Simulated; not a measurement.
# YZn3: a trial structure relaxed, part 3 of 3

Aim: relax YZn3 from this start, A15 type (Pm-3n, No. 223), and see where it ends.

DFT PBE, scalar-relativistic, plane waves, PAW. Earlier steps stand in the parts before.

### 4 Changed: mp_grid.shift [0.5, 0.5, 0.5]

input.yaml reads:

```yaml
crystal:
  lattice:
    - [5.4343105951, 0.0, 0.0]
    - [0.0, 5.4343105951, 0.0]
    - [0.0, 0.0, 5.4343105951]
  atoms:
    - { symbol: "Y", position: [0.0, 0.0, 0.0] }
    - { symbol: "Y", position: [0.5, 0.5, 0.5] }
    - { symbol: Zn, position: [0.0, 0.5, 0.25] }
    - { symbol: Zn, position: [0.0, 0.5, 0.75] }
    - { symbol: Zn, position: [0.25, 0.0, 0.5] }
    - { symbol: Zn, position: [0.75, 0.0, 0.5] }
    - { symbol: Zn, position: [0.5, 0.75, 0.0] }
    - { symbol: Zn, position: [0.5, 0.25, 0.0] }
basis:
  ecutwfc: 420
kpoints:
  mp_grid: { grid: [8, 8, 8], shift: [0.5, 0.5, 0.5] }
hamiltonian:
  xc: pbe
scf:
  occupations: { method: gaussian, width: 0.1 }
output:
  forces: true
  eigenvalues: true
  stress: true
```

Run with:

```console
dft run input.yaml --threads 1 --pin off --max-ram 2560MiB --backend cpu --events-out ev --progress --plain --runs-dir out
```

The program printed (excerpt; [...] marks lines left out):

```text
Warning: RAYON_NUM_THREADS=1 ignored (pool sized by the plan → 1); use --threads N
[...]
Pseudopotentials: kind: paw
Pseudopotential: Y, paw, valence charge 11, recommended cutoff 420 eV (normal), Y.paw
Pseudopotential: Zn, paw, valence charge 12, recommended cutoff 420 eV (normal), Zn.paw
Functional definition: PBE
[...]
Crystal: 8 atoms, lattice volume = 160.485 Å³
[...]
  atom   5  Zn    -0.00000000     0.00000000     0.00000000
  atom   6  Zn    -0.00000000    -0.00000000     0.00000000
  atom   7  Zn    -0.00000000    -0.00000000     0.00000000
  atom   8  Zn     0.00000000     0.00000000     0.00000000
[...]
--- Stress (GPa, compression-positive) ---
       -0.034463       0.000000       0.000000
       -0.000000      -0.034463      -0.000000
        0.000000      -0.000000      -0.034463
  P = ⅓ Tr σ = -0.0345 GPa (-0.345 kbar)
--- Band table (eV; the first three rows and the last of 20) ---
[...]
```

It took 9.7 s on 1 thread of Arm Neoverse V2, shared host; peak memory 0.47 GiB.

```tsv
run	ending	energy change	pressure (GPa)	gap (eV)	force (eV/Å)	cycles	time
step 3	converged	0	0.0	0.00	0.00	-	93 s
variant	converged	-0.2 meV/atom	0.0	0.00	0.00	7	9.7 s
```

Changing the k-point mesh hardly moves the energy: -0.2 meV/atom.

### 5 Results

This closing draws on all 3 parts. Changes of volume or cell count from the first structure of part 1.

Formation energies count from the elements, computed with the same settings in runs not shown here.

```
                          quantity                                                                      value
                              cell  a = 5.434 Å, b = 5.434 Å, c = 5.434 Å, α = 90.00°, β = 90.00°, γ = 90.00°
                       space group                                                            Pm-3n (No. 223)
                            volume                                                              20.06 Å³/atom
                   gap on the mesh                                                               none (metal)
formation energy from the elements                                                             -0.079 eV/atom
```

In words: The space group stayed Pm-3n, and from the first guess the volume went from 18.98 to 20.06 Å³/atom. With -0.08 eV/atom it lies under the elements, which doesn't yet make it stable against other compounds of them.
